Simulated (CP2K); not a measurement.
**CH6N2Si (SMILES N/C=N/[SiH3]): a first try and a second**

Aim: the energy of CH6N2Si at AM1.

The results are computed with CP2K 2026.2.

1 further run of the same task is left out (set aside as unsound or not needed).

## Step 1: Starting point

The species is CH6N2Si (10 atoms), meant as a singlet with charge 0. As SMILES, `N/C=N/[SiH3]`. The coordinates come from a GFN2-xTB relaxation. This is one conformer, not always the lowest.

Bond lengths: N1–C2 1.350 Å, C2–N3 1.259 Å, N3–Si4 1.707 Å, N1–H5 1.003 Å, N1–H6 1.006 Å, C2–H7 1.100 Å, Si4–H8 1.472 Å, Si4–H9 1.463 Å, Si4–H10 1.463 Å. Some angles: N1–C2–N3 121.9°, C2–N3–Si4 133.0°, N1–C2–H7 112.9°, N3–C2–H7 125.2°, C2–N1–H5 121.8°, C2–N1–H6 118.2°, N3–Si4–H8 116.2°, N3–Si4–H9 105.3°, N3–Si4–H10 105.1°, H5–N1–H6 119.3°.

## Step 2: The input as first written

molecule.inp

```
&GLOBAL
  PROJECT_NAME molecule
  RUN_TYPE SINGLE_POINT
  PRINT_LEVEL MEDIUM
&END GLOBAL

&FORCE_EVAL
  METHOD QS
  &DFT
    &QS
      METHOD AM1
      EPS_DEFAULT 1.0E-10
      &SE
        &COULOMB
          CUTOFF [angstrom] 50
          RC_RANGE [angstrom] 0
        &END COULOMB
        &EXCHANGE
          CUTOFF [angstrom] 50
          RC_RANGE [angstrom] 0
        &END EXCHANGE
      &END SE
    &END QS
    &POISSON
      PERIODIC NONE
      POISSON_SOLVER ANALYTIC
    &END POISSON
    &SCF
      SCF_GUESS ATOMIC
      EPS_SCF 1.0E-06
      MAX_SCF 150
      &DIAGONALIZATION
        ALGORITHM STANDARD
      &END DIAGONALIZATION
      &MIXING
        METHOD DIRECT_P_MIXING
        ALPHA 0.4
      &END MIXING
    &END SCF
    &PRINT
      &MOMENTS
        PERIODIC F
        REFERENCE COM
        MAX_MOMENT 1
      &END MOMENTS
      &MO ON
        ENERGIES T
        OCCUPATION_NUMBERS T
        NDIGITS 6
        &EACH
          QS_SCF 0
        &END EACH
        ADD_LAST NUMERIC
      &END MO
      &HIRSHFELD OFF
      &END HIRSHFELD
    &END PRINT
  &END DFT
  &SUBSYS
    &CELL
      ABC 13 14.6 14.2
      PERIODIC NONE
    &END CELL
    &COORD
      UNIT bohr
      N     -1.7485636     2.9590277    -2.0408097
      C     -0.5817711     0.7784916    -1.4175403
      N      0.0000567     0.2632388     0.8303079
      Si     1.3893833    -2.3011006     2.2106205
      H     -2.0533764     3.4485801    -3.8469911
      H     -2.0658675     4.2328920    -0.6649379
      H     -0.2454187    -0.4576539    -3.0554793
      H      2.1265655    -4.3667602     0.4991145
      H     -0.4683875    -3.2470030     4.0256269
      H      3.6473982    -1.3097125     3.4600696
    &END COORD
    &TOPOLOGY
      &CENTER_COORDINATES
      &END CENTER_COORDINATES
    &END TOPOLOGY
  &END SUBSYS
&END FORCE_EVAL
```

The run is started by

```console
OMP_NUM_THREADS=1 cp2k.psmp -i molecule.inp > molecule.out 2>&1
```

Output:

```text
*******************************************************************************
 *   ___                                                                       *
 *  /   \                                                                      *
 * [ABORT]                                                                     *
 *  \___/               invalid value for enumeration:SINGLE_POINT             *
 *    |                                                                        *
 *  O/|                                                                        *
 * /| |                                                                        *
 * / \                                     input/input_enumeration_types.F:215 *
 *******************************************************************************

 ===== Routine Calling Stack =====

            4 val_create_parsing
            3 section_vals_parse
            2 section_vals_parse
            1 read_input
```

Run time: 1.1 s. Hardware: 1 thread of AMD EPYC 7R43 (Zen 3), shared host; peak memory 0.16 GiB.

## Step 3: Diagnosis

The input was rejected.

The telling line is `\___/               invalid value for enumeration:SINGLE_POINT`. Cause: unknown run type.

## Step 4: Try two

Changes to molecule.inp since step 2:

```diff
@@ -1,4 +1,4 @@
 &GLOBAL
-  PROJECT_NAME molecule
-  RUN_TYPE SINGLE_POINT
+  PROJECT molecule
+  RUN_TYPE ENERGY
   PRINT_LEVEL MEDIUM
@@ -7,4 +7,7 @@
 &FORCE_EVAL
-  METHOD QS
+  METHOD Quickstep
   &DFT
+    CHARGE 0
+    MULTIPLICITY 1
+    ! Quickstep
     &QS
@@ -27,2 +30,3 @@
     &END POISSON
+    ! SCF settings
     &SCF
@@ -39,2 +43,3 @@
     &END SCF
+    ! extra output
     &PRINT
@@ -59,4 +64,5 @@
   &SUBSYS
+    ! vacuum box
     &CELL
-      ABC 13 14.6 14.2
+      ABC [angstrom] 13 14.6 14.2
       PERIODIC NONE
```

The run is started by

```console
OMP_NUM_THREADS=1 cp2k.psmp -i molecule.inp > molecule.out 2>&1
```

Output:

```text
CP2K| version string:                                       CP2K version 2026.2
[...]
 GLOBAL| Method name                                                        CP2K
[...]
 GLOBAL| Run type                                                         ENERGY
[...]
                             - Atoms:                                         10
[...]
                             - Spherical basis functions:                     22
[...]
 Number of electrons:                                                         24
[...]
     1 P_Mix/Diag. 0.40E+00    0.0     0.73405097       -19.5973505376 -1.96E+01
[...]
    17 DIIS/Diag.  0.11E-06    0.0     0.00000039       -26.0203363774 -1.06E-11
  *** SCF run converged in    17 steps ***
  Core-core repulsion energy [eV]:                           1459.72213720038735
  Core Hamiltonian energy [eV]:                             -1113.66174371464945
  Two-electron integral energy [eV]:                        -2108.21950945719118
  Electronic energy [eV]:                                   -2167.77149844324504
  Total energy [eV]:                                         -708.04936124285746
  Atomic reference energy [eV]:                               708.47873513451043
  Heat of formation [kcal/mol]:                                 9.90159795073513
[...]
 SE_DIPOLE| Moment [Debye]          0.39171611      -0.67089828       2.53154322
 SE_DIPOLE| Derivative [a.u.]       0.00000000       0.00000000       0.00000000
 ENERGY| Total FORCE_EVAL ( QS ) energy [hartree]            -26.020336377426112
[...]
```

Wall time 1.2 s (1 thread of AMD EPYC 7R43 (Zen 3), shared host); peak memory 0.18 GiB.

## Step 5: Results

At AM1:

| quantity | value |
| --- | --- |
| total energy | -26.02034 Eh |
| dipole moment | 2.65 D |
| HOMO energy | -9.38 eV |
| heat of formation | 9.9 kcal/mol |
